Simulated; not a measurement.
Working through energies of removing a hydrogen of CH₆BClSi, SMILES BC([SiH3])Cl

With the program, Python API.

Run as a notebook:

In [1]:
```python
from dataclasses import dataclass

import dft as az


@dataclass
class Options:
    basis: str = "def2-SVPD"
    method: str = "mp2"


cfg = Options()
```

In [2]:
```python
def single_point(molecule, charge=0, unpaired=0):
    calc = (
        molecule.calculation()
        .basis(gaussian=cfg.basis)
        .correlation(cfg.method)
    )
    if charge:
        calc = calc.charge(charge)
    if unpaired:
        calc = calc.spin("collinear", total=unpaired)
    return calc.run(threads=1).report["free_energy_ev"]
```

In [3]:
```python
def without(molecule, index):
    rest = az.Crystal.molecule()
    for i, site in enumerate(molecule.cartesian_sites):
        if i != index:
            rest = rest.atom(site.symbol, site.position_ang)
    return rest
```

In [4]:
```python
molecule = (
    az.Crystal.molecule()
    .atom("B", [-0.6959, 1.2492, -0.4436])
    .atom("C", [-0.592, -0.2867, -0.356])
    .atom("Si", [0.8639, -0.7019, 0.684])
    .atom("Cl", [-0.3, -0.9708, -1.9818])
    .atom("H", [-0.6989, 1.8348, -1.5194])
    .atom("H", [-0.9256, 1.9477, 0.5214])
    .atom("H", [-1.4726, -0.7112, 0.1135])
    .atom("H", [1.0681, -2.1476, 0.7871])
    .atom("H", [0.7233, -0.1245, 2.0874])
    .atom("H", [2.1129, -0.1402, 0.1104])
)
```

In [5]:
```python
whole = single_point(molecule, 0)
hydrogen = single_point(az.Crystal.molecule().atom("H", (0, 0, 0)), 0, 1)
print(f"E(molecule) = {whole:.5f} eV, E(H) = {hydrogen:.5f} eV")
for index in [5, 6, 9]:
    radical = single_point(without(molecule, index), 0, 1)
    print(f"H{index}: homolysis {96.485332 * (radical + hydrogen - whole):.1f} kJ/mol")
```
```text
E(molecule) = -22168.00191 eV, E(H) = -13.58606 eV
H5: homolysis 433.5 kJ/mol
H6: homolysis 439.1 kJ/mol
H9: homolysis 381.5 kJ/mol
```

Caveats:
- Total energies depend on the basis set; only differences at equal settings carry meaning.
- The geometry is a force-field or estimated start, not a minimum of this method, and the basis set is short of its limit. All parts are taken at fixed geometry, without zero-point energy.
- Run time: 21 s on 1 thread of Arm Neoverse V1, with other jobs on the host, peak memory 0.39 GiB.
